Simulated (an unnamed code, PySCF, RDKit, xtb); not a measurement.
# Isomers of WCl2OF2, a sample narrowed down

A sample of isomers of WCl2OF2 is drawn. Aim: find which of them has the lowest free energy at 298.15 K, then its properties. The sample is small against all isomers, and the most stable one of this formula need not be in it. One structure proposed beforehand is put among the starts (marked given), to see whether the search confirms or beats it.

Plan: many cheap relaxations first (GFN2-xTB), then density-functional screening, relaxation at PBE0-D4/def2-SVP, vibrations and a final energy. The numbers are computed, not measured.

1 further run of the same task is left out (it didn't finish).

## (1) Candidates

Isomers were drawn by moving bonds and hydrogen atoms under normal valences; this is a sample, not all of them. O–O, O–halogen and N–halogen bonds and N–N–N chains are not drawn. That gives 1 candidate.

| label | SMILES | spin |
| --- | --- | --- |
| c156 | [O]=[W]([F])([F])([Cl])[Cl] | singlet |

Candidates are built by distance geometry, with a force field where one applies, in up to four conformers (letters a to d). 6 more come from a given structure, shaken or with two atoms exchanged.

## (2) First filter: tight binding

All 9 starts are relaxed the same way. One of them, c415 (given structure shaken), in full:

The input, start.xyz:

```xyz
6
c415
Cl     1.958703    -0.241516    -0.996393
Cl     0.418443     1.709751     0.650072
F     -1.476773    -0.514451     1.037714
F      1.209853    -0.994153     0.847914
O     -1.168430     0.815471    -2.017141
W      0.097658    -1.186240    -0.511021
```

The run is started by

```bash
$ xtb start.xyz --gfn 2 --opt --uhf 2
```

Standard output, cut to the lines that bear on the results:

```text
* xtb version 6.7.1
[...]
          :  # basis functions                  42          :
[...]
          :  # electrons                        40          :
[...]
          :  Hamiltonian                  GFN2-xTB          :
[...]
          :  net charge                          0          :
          :  unpaired electrons                  2          :
[...]
   *** convergence criteria satisfied after 61 iterations ***
[...]
   *** GEOMETRY OPTIMIZATION CONVERGED AFTER 35 ITERATIONS ***
[...]
   *** convergence criteria satisfied after 3 iterations ***
[...]
         ::                     SUMMARY                     ::
         :::::::::::::::::::::::::::::::::::::::::::::::::::::
         :: total energy             -25.223621727533 Eh    ::
         :: gradient norm              0.000672427465 Eh/a0 ::
         :: HOMO-LUMO gap              1.370094987669 eV    ::
         ::.................................................::
         :: SCC energy               -25.254318575950 Eh    ::
         :: -> isotropic ES           -0.008933621602 Eh    ::
         :: -> anisotropic ES         -0.005703698958 Eh    ::
         :: -> anisotropic XC         -0.010924733415 Eh    ::
         :: -> dispersion             -0.005751181765 Eh    ::
         :: repulsion energy           0.030696848417 Eh    ::
         :: add. restraining           0.000000000000 Eh    ::
         :: total charge               0.000000000048 e     ::
         :::::::::::::::::::::::::::::::::::::::::::::::::::::
[...]
        21        1.0000           -0.3610718              -9.8253 (HOMO)
        22                         -0.3107218              -8.4552 (LUMO)
[...]
     #   Z          covCN         q      C6AA      α(0)
     1  17 Cl       0.851     0.022    98.499    15.183
     2  17 Cl       0.851     0.022    98.498    15.183
     3   9 F        0.757    -0.328    12.646     4.200
     4   9 F        0.757    -0.328    12.644     4.200
     5   8 O        0.830    -0.424    22.183     6.314
     6  74 W        4.046     1.037   395.330    43.853
[...]
     #   Z sym  total        # sym  WBO       # sym  WBO       # sym  WBO
 ---------------------------------------------------------------------------
     1  17 Cl   1.377 --     6 W    0.887     2 Cl   0.272     5 O    0.139
     2  17 Cl   1.378 --     6 W    0.889     1 Cl   0.272     5 O    0.139
     3   9 F    1.147 --     6 W    0.987
     4   9 F    1.147 --     6 W    0.987
     5   8 O    2.405 --     6 W    2.022     2 Cl   0.139     1 Cl   0.139
     6  74 W    5.772 --     5 O    2.022     4 F    0.987     3 F    0.987
                             2 Cl   0.889     1 Cl   0.887
 ---------------------------------------------------------------------------
[...]
molecular dipole:
                 x           y           z       tot (Debye)
 q only:        0.011       0.003       0.000
   full:        0.001      -0.198       0.254       0.819
molecular quadrupole (traceless):
[...]
          | TOTAL ENERGY              -25.223621727533 Eh   |
          | GRADIENT NORM               0.000672427465 Eh/α |
          | HOMO-LUMO GAP               1.370094987669 eV   |
           -------------------------------------------------
[...]
```

## (3) Distinct minima at GFN2-xTB

8 of the 9 relaxations converged; 6 ended on a minimum already found. 2 distinct structures remain:

| label | start | SMILES after | spin | energy (kcal/mol) |
| --- | --- | --- | --- | --- |
| c962 | altered | [O]=[W]([F])([F])([Cl])[Cl] | singlet | 0.0 |
| c284 | altered | [O]=[W]([F])([F])([Cl])[Cl] | triplet | 71.6 |

GFN2-xTB has no spin polarisation, so it can't rank spin states and is rough for open shells.

## (4) Single points on the low minima

A choice of the minima (the low ones first, few conformers of a pattern, up to a cap) and the lowest that fell apart get a single point at r2SCAN-D4/def2-SVP on the tight-binding geometry. The first, c962:

The input, input.yaml:

```yaml
crystal:
  periodic: [false, false, false]
  atoms:
    - {symbol: Cl, position_ang: [2.099110, 0.178167, -0.630041]}
    - {symbol: Cl, position_ang: [0.004071, 1.832183, 1.020599]}
    - {symbol: F, position_ang: [-1.183110, -0.655912, 1.313570]}
    - {symbol: F, position_ang: [0.425227, -1.925697, 0.046336]}
    - {symbol: O, position_ang: [-0.917077, 0.154040, -1.450715]}
    - {symbol: W, position_ang: [-0.040116, -0.119791, -0.063158]}
basis:
  gaussian:
    orbitals: def2-SVP
total_charge: 0
magnetization:
  spin_polarized: false
hamiltonian:
  xc: {name: r2SCAN}
  dispersion: d4
scf:
  lower_state_search: off
output: {orbitals: {seedname: orbitals}}
```

The run is started by

```bash
$ dft run input.yaml --threads 2 --pin off --max-ram 5220MiB --events-out events.jsonl --progress --plain --runs-dir runs
```

Standard output, cut to the lines that bear on the results:

```text
Warning: RAYON_NUM_THREADS=2 ignored (pool sized by the plan → 2); use --threads N
Functional definition: r2SCAN
  name "r2SCAN"
[...]
1136 factors; their error is unknown
[...]
mean field -34341.31182988 eV, -1262.0199323710 hartree, gradient 1.9e-6 eV, S^2 0.000000; 0 other end points of the search recorded, 0 dependent functions left out
reference -34341.31185371 eV, -1262.0199332468 hartree; 37, 37 occupied and 73, 73 virtual orbitals, 1136 factors
Total energy: -34341.36088121 eV, -1262.0217349741 hartree
Checks for a lower state left out: stability, starts, cluster_reference, orbital_swaps, neighbouring_geometries, increment
```

Run time: 1.5 s. Hardware: 2 threads of Intel Xeon 6975P-C (Granite Rapids), shared host.

Relative energies in kcal/mol, each column from its lowest structure that stays in one piece:

| label | SMILES | spin | GFN2-xTB | r2SCAN-D4/def2-SVP |
| --- | --- | --- | --- | --- |
| c962 | [O]=[W]([F])([F])([Cl])[Cl] | singlet | 0.0 | 0.0 |
| c284 | [O]=[W]([F])([F])([Cl])[Cl] | triplet | 71.6 | 69.5 |

## (5) Relaxing the best candidates

2 candidates are relaxed at PBE0-D4/def2-SVP (chosen among the lowest in one piece, with other spins of them). The first, c962:

input.yaml: that of step 4 with these lines changed.

```diff
@@ -12,10 +12,8 @@
     orbitals: def2-SVP
-total_charge: 0
-magnetization:
-  spin_polarized: false
+scf:
+  lower_state_search: "off"
+relax:
+  f_tol: 0.003
 hamiltonian:
-  xc: {name: r2SCAN}
+  xc: pbe0
   dispersion: d4
-scf:
-  lower_state_search: off
-output: {orbitals: {seedname: orbitals}}
```

The run is started by

```bash
$ dft run input.yaml --threads 2 --pin off --max-ram 5220MiB --events-out events.jsonl --progress --plain --runs-dir runs
```

Standard output, cut to the lines that bear on the results:

```text
Warning: RAYON_NUM_THREADS=2 ignored (pool sized by the plan → 2); use --threads N
[...]
Functional definition: PBE0
  name "PBE0"
[...]
1110 factors; integrals over basis functions are off by at most 1.7e-4 eV
[...]
mean field -34328.61889708 eV, -1261.5534756939 hartree, gradient 3.2e-6 eV, S^2 0.000000; 0 other end points of the search recorded, 0 dependent functions left out
[...]
reference -34328.61894749 eV, -1261.5534775466 hartree; 37, 37 occupied and 73, 73 virtual orbitals, 1110 factors
relax step   1: F+E_penalty+E_count = -34328.80696848 eV  Δ(F+E_penalty+E_count) = +0.000e0 eV  max|allowed force component| = 1.250e0 eV/Å  Δτ_max = 0.0000 Å  (18 SCF iters, accepted)
[...]
relax step   5: F+E_penalty+E_count = -34328.92730370 eV  Δ(F+E_penalty+E_count) = -9.109e-5 eV  max|allowed force component| = 1.832e-2 eV/Å  Δτ_max = 0.0019 Å  (24 SCF iters, accepted)
[...]
relax step   6: F+E_penalty+E_count = -34328.92730715 eV  Δ(F+E_penalty+E_count) = -3.450e-6 eV  max|allowed force component| = 1.775e-3 eV/Å  Δτ_max = 0.0004 Å  (16 SCF iters, accepted)
Total energy: -34328.92735723 eV, -1261.5648113955 hartree
Atom 0 at     2.146310     0.200116    -0.672284 Å, force     0.000852     0.000160     0.000045 eV/Å
Atom 1 at    -0.005025     1.898458     1.022666 Å, force     0.000241     0.000647     0.000538 eV/Å
Atom 2 at    -1.243562    -0.652180     1.293381 Å, force     0.000269     0.000023     0.000352 eV/Å
Atom 3 at     0.407077    -1.955275    -0.007166 Å, force     0.000301     0.000001     0.000348 eV/Å
Atom 4 at    -0.904279     0.113462    -1.393774 Å, force     0.000111     0.000219    -0.000071 eV/Å
Atom 5 at    -0.012416    -0.141592    -0.006233 Å, force    -0.001775    -0.001050    -0.001212 eV/Å
Dipole moment:     0.118897     0.104119     0.046578 e Å
Checks for a lower state left out: stability, starts, cluster_reference, orbital_swaps, neighbouring_geometries, increment
```

Run time: 13 s. Hardware: 2 threads of Intel Xeon 6975P-C (Granite Rapids), shared host.

Energy change by step (eV): 0.0000, -0.1021, -0.1195, -0.1202, -0.1203, -0.1203.

After the run. Bond lengths: Cl1–W6 2.285 Å, Cl2–W6 2.285 Å, F3–W6 1.862 Å, F4–W6 1.862 Å, O5–W6 1.669 Å. Angles: Cl1–W6–Cl2 89.7°, Cl1–W6–F3 150.4°, Cl1–W6–F4 86.1°, Cl1–W6–O5 103.9°, Cl2–W6–F3 86.1°, Cl2–W6–F4 150.4°, Cl2–W6–O5 103.9°, F3–W6–F4 83.2°, F3–W6–O5 105.6°, F4–W6–O5 105.6°.

## (6) Ranking at PBE0-D4/def2-SVP

```
label     spin  r2SCAN-D4/def2-SVP (kcal/mol)  PBE0-D4/def2-SVP, relaxed (kcal/mol)  time
 c962  singlet                            0.0                                   0.0  13 s
 c284  triplet                           69.5                                  66.7  77 s
```

c962: Bond lengths: Cl1–W6 2.285 Å, Cl2–W6 2.285 Å, F3–W6 1.862 Å, F4–W6 1.862 Å, O5–W6 1.669 Å. Angles: Cl1–W6–Cl2 89.7°, Cl1–W6–F3 150.4°, Cl1–W6–F4 86.1°, Cl1–W6–O5 103.9°, Cl2–W6–F3 86.1°, Cl2–W6–F4 150.4°, Cl2–W6–O5 103.9°, F3–W6–F4 83.2°, F3–W6–O5 105.6°, F4–W6–O5 105.6°.

c284: Bond lengths: Cl1–W6 2.434 Å, Cl2–W6 2.298 Å, F3–W6 1.864 Å, F4–W6 1.864 Å, O5–W6 1.755 Å. Angles: Cl1–W6–Cl2 163.9°, Cl1–W6–F3 93.0°, Cl1–W6–F4 93.0°, Cl1–W6–O5 72.4°, Cl2–W6–F3 95.9°, Cl2–W6–F4 95.9°, Cl2–W6–O5 91.5°, F3–W6–F4 112.7°, F3–W6–O5 122.8°, F4–W6–O5 122.8°.

## (7) Are they minima? Harmonic frequencies

The lowest few in one piece go on as finalists. Harmonic vibrations at PBE0-D4/def2-SVP test each finalist and give the zero-point energy and the thermal terms. The first, c962:

The input, input.yaml:

```yaml
crystal:
  periodic: [false, false, false]
  atoms:
    - {symbol: Cl, position_ang: [2.146310, 0.200116, -0.672284]}
    - {symbol: Cl, position_ang: [-0.005025, 1.898458, 1.022666]}
    - {symbol: F, position_ang: [-1.243562, -0.652180, 1.293381]}
    - {symbol: F, position_ang: [0.407077, -1.955275, -0.007166]}
    - {symbol: O, position_ang: [-0.904279, 0.113462, -1.393774]}
    - {symbol: W, position_ang: [-0.012416, -0.141592, -0.006233]}
basis:
  gaussian:
    orbitals: def2-SVP
scf:
  lower_state_search: "off"
hamiltonian:
  xc: pbe0
  dispersion: d4
phonons: {}
```

The run is started by

```bash
$ dft run input.yaml --threads 2 --pin off --max-ram 5220MiB --events-out events.jsonl --progress --plain --runs-dir runs
```

Standard output, cut to the lines that bear on the results:

```text
Warning: RAYON_NUM_THREADS=2 ignored (pool sized by the plan → 2); use --threads N
[... 2 set-up lines as earlier in the session ...]
[...]
1110 factors; integrals over basis functions are off by at most 1.8e-4 eV
[...]
mean field -34328.74127131 eV, -1261.5579728640 hartree, gradient 4.6e-6 eV, S^2 0.000000; 0 other end points of the search recorded, 0 dependent functions left out
[...]
reference -34328.74132138 eV, -1261.5579747041 hartree; 37, 37 occupied and 73, 73 virtual orbitals, 1110 factors
[...]
1110 factors; integrals over basis functions are off by at most 1.8e-4 eV
mean field -34328.74126618 eV, -1261.5579726756 hartree, gradient 3.5e-6 eV, S^2 0.000000; 0 other end points of the search recorded, 0 dependent functions left out
[...]
reference -34328.74131625 eV, -1261.5579745155 hartree; 37, 37 occupied and 73, 73 virtual orbitals, 1110 factors
[...]
reference -34328.74108409 eV, -1261.5579659838 hartree; 37, 37 occupied and 73, 73 virtual orbitals, 1110 factors
Total energy: -34328.92736886 eV, -1261.5648118229 hartree
Atom 0 at     2.146310     0.200116    -0.672284 Å, force     0.000828     0.000164     0.000036 eV/Å
Atom 1 at    -0.005025     1.898458     1.022666 Å, force     0.000237     0.000634     0.000513 eV/Å
Atom 2 at    -1.243562    -0.652180     1.293381 Å, force     0.000242     0.000002     0.000387 eV/Å
Atom 3 at     0.407077    -1.955275    -0.007166 Å, force     0.000306    -0.000023     0.000357 eV/Å
Atom 4 at    -0.904279     0.113462    -1.393774 Å, force     0.000146     0.000249    -0.000055 eV/Å
Atom 5 at    -0.012416    -0.141592    -0.006233 Å, force    -0.001760    -0.001027    -0.001238 eV/Å
Dipole moment:     0.118898     0.104121     0.046579 e Å
Vibrations: 68.25 165.57 196.54 196.87 272.24 278.22 313.07 383.84 417.11 675.10 714.03 1097.71 cm⁻¹, zero-point energy 0.296232 eV
Checks for a lower state left out: stability, starts, cluster_reference, orbital_swaps, neighbouring_geometries, increment
```

Run time: 65 s. Hardware: 2 threads of Intel Xeon 6975P-C (Granite Rapids), shared host.

## (8) Thermal terms of the finalists

At 298.15 K and 1 atm, ideal gas, rigid rotor and harmonic oscillator:

| label | SMILES | spin | point group | lowest mode (cm⁻¹) | zero-point (kcal/mol) | G − E (kcal/mol) |
| --- | --- | --- | --- | --- | --- | --- |
| c962 | [O]=[W]([F])([F])([Cl])[Cl] | singlet | Cs | 68 | 6.8 | -14.7 |
| c284 | [O]=[W]([F])([F])([Cl])[Cl] | triplet | Cs | 94 | 5.5 | -17.7 |

## (9) Last filter: a higher level

Each finalist gets a single point at CCSD(T)/def2-SVP.

c962, CCSD(T)/def2-SVP:

input.yaml: that of step 7 with these lines changed.

```diff
@@ -12,7 +12,5 @@
     orbitals: def2-SVP
-scf:
-  lower_state_search: "off"
-hamiltonian:
-  xc: pbe0
-  dispersion: d4
-phonons: {}
+correlation:
+  method: ccsd_t
+  frozen_orbitals: {Cl: 5, O: 1, F: 1, W: 0}
+total_charge: 0
```

The run is started by

```bash
$ dft run input.yaml --threads 2 --pin off --max-ram 5220MiB --events-out events.jsonl --progress --plain --runs-dir runs
```

Standard output, cut to the lines that bear on the results:

```text
Warning: RAYON_NUM_THREADS=2 ignored (pool sized by the plan → 2); use --threads N
Functional definition: HF
  name "HF"
[...]
1018 factors; integrals over basis functions are off by at most 7.9e-4 eV
[...]
mean field -34253.22151878 eV, -1258.7826731478 hartree, gradient 1.8e-6 eV, S^2 0.000000; 0 other end points of the search recorded, 0 dependent functions left out
13 core orbitals not correlated: weight in the atoms' cores, before any rotation towards them, 1.000 or more for the frozen orbitals, at most 0.000 for the correlated occupied ones
reference -34253.22151878 eV, -1258.7826731478 hartree; 24, 24 occupied and 73, 73 virtual orbitals, 1018 factors
second order -33.29129983 eV of doubles, -0.00000000 eV of singles
cycle   1  -30.34087856 eV  change     3.0e0 eV  update   2.9e-1
[...]
cycle  13  -32.20802098 eV  change   -3.9e-5 eV  update   7.6e-6
perturbative correction -1.32399353 eV, -0.0486558647 hartree
Total energy: -34286.75353330 eV, -1260.0149519523 hartree
```

It took 15 s on 2 threads of Intel Xeon 6975P-C (Granite Rapids), shared host; peak memory 0.61 GiB.

## (10) c962 at MP2/def2-TZVPP

input.yaml: that of step 9 with these lines changed.

```diff
@@ -11,6 +11,6 @@
   gaussian:
-    orbitals: def2-SVP
+    orbitals: def2-TZVPP
+total_charge: 0
 correlation:
-  method: ccsd_t
+  method: mp2
   frozen_orbitals: {Cl: 5, O: 1, F: 1, W: 0}
-total_charge: 0
```

The run is started by

```bash
$ dft run input.yaml --threads 2 --pin off --max-ram 5220MiB --events-out events.jsonl --progress --plain --runs-dir runs
```

Standard output:

```text
Warning: RAYON_NUM_THREADS=2 ignored (pool sized by the plan → 2); use --threads N
[... 2 set-up lines as earlier in the session ...]
  exchange = exact_x
  correlation = 0
1510 factors; integrals over basis functions are off by at most 8.6e-4 eV
mean field evaluation 1: about -34260.4783 eV, gradient 7.9e1 eV
mean field evaluation 2: about -34260.8018 eV, gradient 8.0e1 eV
mean field evaluation 4: about -34272.2186 eV, gradient 1.3e1 eV
mean field evaluation 8: about -34272.5289 eV, gradient 1.2e0 eV
mean field evaluation 16: about -34272.5340 eV, gradient 2.7e-6 eV
mean field -34272.53399226 eV, -1259.4923934576 hartree, gradient 2.7e-6 eV, S^2 0.000000; 0 other end points of the search recorded, 0 dependent functions left out
13 core orbitals not correlated: weight in the atoms' cores, before any rotation towards them, 1.000 or more for the frozen orbitals, at most 0.000 for the correlated occupied ones
reference -34272.53399226 eV, -1259.4923934576 hartree; 24, 24 occupied and 196, 196 virtual orbitals, 1510 factors
second order -44.48737676 eV of doubles, -0.00000000 eV of singles
Total energy: -34317.02136902 eV, -1261.1272743988 hartree
```

Wall time 4.5 s (2 threads of Intel Xeon 6975P-C (Granite Rapids), shared host); peak memory 0.61 GiB.

## (11) c284 at CCSD(T)/def2-SVP

The input, input.yaml:

```yaml
crystal:
  periodic: [false, false, false]
  atoms:
    - {symbol: Cl, position_ang: [1.212800, -1.240367, -1.604227]}
    - {symbol: Cl, position_ang: [-1.241362, 1.984181, 0.746330]}
    - {symbol: F, position_ang: [-1.315979, -1.079102, 0.255312]}
    - {symbol: F, position_ang: [1.326318, 0.286440, 1.140712]}
    - {symbol: O, position_ang: [0.071277, 1.021056, -1.685421]}
    - {symbol: W, position_ang: [-0.042121, 0.228138, -0.123958]}
basis:
  gaussian:
    orbitals: def2-SVP
magnetization:
  spin_polarized: true
  initial_magnetization: 2
correlation:
  method: ccsd_t
  frozen_orbitals: {Cl: 5, O: 1, F: 1, W: 0}
scf:
  omitted_lower_state_checks: [cluster_reference]
```

The run is started by

```bash
$ dft run input.yaml --threads 2 --pin off --max-ram 5220MiB --events-out events.jsonl --progress --plain --runs-dir runs
```

Standard output, cut to the lines that bear on the results:

```text
Warning: RAYON_NUM_THREADS=2 ignored (pool sized by the plan → 2); use --threads N
[... 2 set-up lines as earlier in the session ...]
[...]
1014 factors; integrals over basis functions are off by at most 8.1e-4 eV
[...]
mean field -34251.52291831 eV, -1258.7202507317 hartree, gradient 2.6e-6 eV, S^2 2.089023; 11 other end points of the search recorded, 0 dependent functions left out
13 core orbitals not correlated: weight in the atoms' cores, before any rotation towards them, 1.000 or more for the frozen orbitals, at most 0.000 for the correlated occupied ones
reference -34251.52291831 eV, -1258.7202507317 hartree; 25, 23 occupied and 72, 74 virtual orbitals, 1014 factors
second order -30.49821878 eV of doubles, -0.00000000 eV of singles
cycle   1  -29.36817757 eV  change     1.1e0 eV  update   2.4e-1
[...]
cycle  17  -30.95117973 eV  change    2.9e-5 eV  update   4.3e-5
perturbative correction -1.14477134 eV, -0.0420695709 hartree
Total energy: -34283.61886938 eV, -1259.8997551783 hartree
Checks for a lower state left out: cluster_reference
```

Wall time 78 s (2 threads of Intel Xeon 6975P-C (Granite Rapids), shared host); peak memory 1.5 GiB.

## (12) Free energies and the winner

Energies in kcal/mol from c962; G adds the thermal terms to the CCSD(T)/def2-SVP energy. The columns left of the relaxed level are at the tight-binding geometries.

```
label                       SMILES     spin  r2SCAN-D4/def2-SVP  PBE0-D4/def2-SVP  HF/def2-SVP  MP2/def2-SVP  CCSD(T)/def2-SVP     G  share at equilibrium     T1
 c962  [O]=[W]([F])([F])([Cl])[Cl]  singlet                 0.0               0.0          0.0           0.0               0.0   0.0               100.0 %  0.021
 c284  [O]=[W]([F])([F])([Cl])[Cl]  triplet                69.5              66.7         39.2         103.6              72.3  69.3               < 0.1 %  0.036
```

Lowest found: c962, `[O]=[W]([F])([F])([Cl])[Cl]`, a singlet of point group Cs. Bond lengths: Cl1–W6 2.285 Å, Cl2–W6 2.285 Å, F3–W6 1.862 Å, F4–W6 1.862 Å, O5–W6 1.669 Å. Angles: Cl1–W6–Cl2 89.7°, Cl1–W6–F3 150.4°, Cl1–W6–F4 86.1°, Cl1–W6–O5 103.9°, Cl2–W6–F3 86.1°, Cl2–W6–F4 150.4°, Cl2–W6–O5 103.9°, F3–W6–F4 83.2°, F3–W6–O5 105.6°, F4–W6–O5 105.6°.

```xyz
6

Cl    2.1463    0.2001   -0.6723
Cl   -0.0050    1.8985    1.0227
F    -1.2436   -0.6522    1.2934
F     0.4071   -1.9553   -0.0072
O    -0.9043    0.1135   -1.3938
W    -0.0124   -0.1416   -0.0062
```

(Continued in part 2 of 2.)
